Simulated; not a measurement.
Debugging the interaction energy of a dimer with the counterpoise correction of BrH₃OSi, SMILES O[SiH2]Br (the Python package of the program (0.2.0)).

`dimer_brh3osi.py`
```python
"""Binding of a BrH3OSi dimer at a trial geometry."""

import dft as az

FIRST = [
    ("O", (-1.2971, -0.0958, -0.085)),
    ("Si", (0.2379, 0.2163, 0.2949)),
    ("Br", (1.4244, -0.8965, -1.1834)),
    ("H", (-1.4084, -0.6147, -0.8696)),
    ("H", (0.5377, 1.6597, 0.1819)),
    ("H", (0.5055, -0.2688, 1.6613)),
]
SECOND = [
    ("O", (5.9449, -2.4902, -0.7779)),
    ("Si", (5.517, -4.0405, -0.8841)),
    ("Br", (3.3287, -4.0391, -0.6772)),
    ("H", (5.2174, -1.8866, -0.718)),
    ("H", (5.8877, -4.6127, -2.196)),
    ("H", (6.1516, -4.793, 0.2137)),
]

def energy(atoms, ghosts=()):
    molecule = az.Crystal.molecule()
    for symbol, xyz in atoms:
        molecule = molecule.atom(symbol, xyz)
    calc = (
        molecule
        .basis(gaussian="def2-SVP")
        .functional("r2scan")
    )
    deck = calc.input()
    if ghosts:
        deck = deck.set(az.key.basis.gaussian.ghost_atoms, [{"symbol": s, "position_ang": list(xyz)} for s, xyz in ghosts])
    return az.Session.from_dict(deck).plan().execute().report["free_energy_ev"]

# monomers in their own basis and in the basis of the dimer
both = energy(FIRST + SECOND)
alone = energy(FIRST) + energy(SECOND)
ghosted = energy(FIRST, SECOND) + energy(SECOND, FIRST)
print(f"dimer {both:.6f} eV")
print(f"interaction, uncorrected   {96.485332 * (both - alone):8.3f} kJ/mol")
print(f"interaction, counterpoise  {96.485332 * (both - ghosted):8.3f} kJ/mol")
print(f"basis-set superposition    {96.485332 * (alone - ghosted):8.3f} kJ/mol")
```

Output of `python dimer_brh3osi.py`:
```text
Traceback (most recent call last):
  File "dimer_brh3osi.py", line 37, in <module>
    both = energy(FIRST + SECOND)
  File "dimer_brh3osi.py", line 28, in energy
    .basis(gaussian="def2-SVP")
     ^^^^^
AttributeError: 'Crystal' object has no attribute 'basis'
```

Why does it end like this?

The fault: settings are called on the crystal, without .calculation(). Mended:

```diff
--- before
+++ after
@@ -26,3 +26,3 @@
     calc = (
-        molecule
+        molecule.calculation()
         .basis(gaussian="def2-SVP")
```

With that change:

```console
$ python dimer_brh3osi.py
dimer -160014.867723 eV
interaction, uncorrected     -1.399 kJ/mol
interaction, counterpoise     0.445 kJ/mol
basis-set superposition       1.845 kJ/mol
```

Caveats:
- Total energies depend on the basis set; only differences at equal settings carry meaning.
- The dimer is a generated trial pose of unrelaxed monomers, not a minimum, so the figure is no binding energy, and the basis set is small.
- This level lacks the dispersion part of the attraction (electrostatics and induction are there), which can decide the sign where the interaction is weak.
- It ran for 36 s on 1 thread of Arm Neoverse V1, with other jobs on the host, peak memory 0.3 GiB.
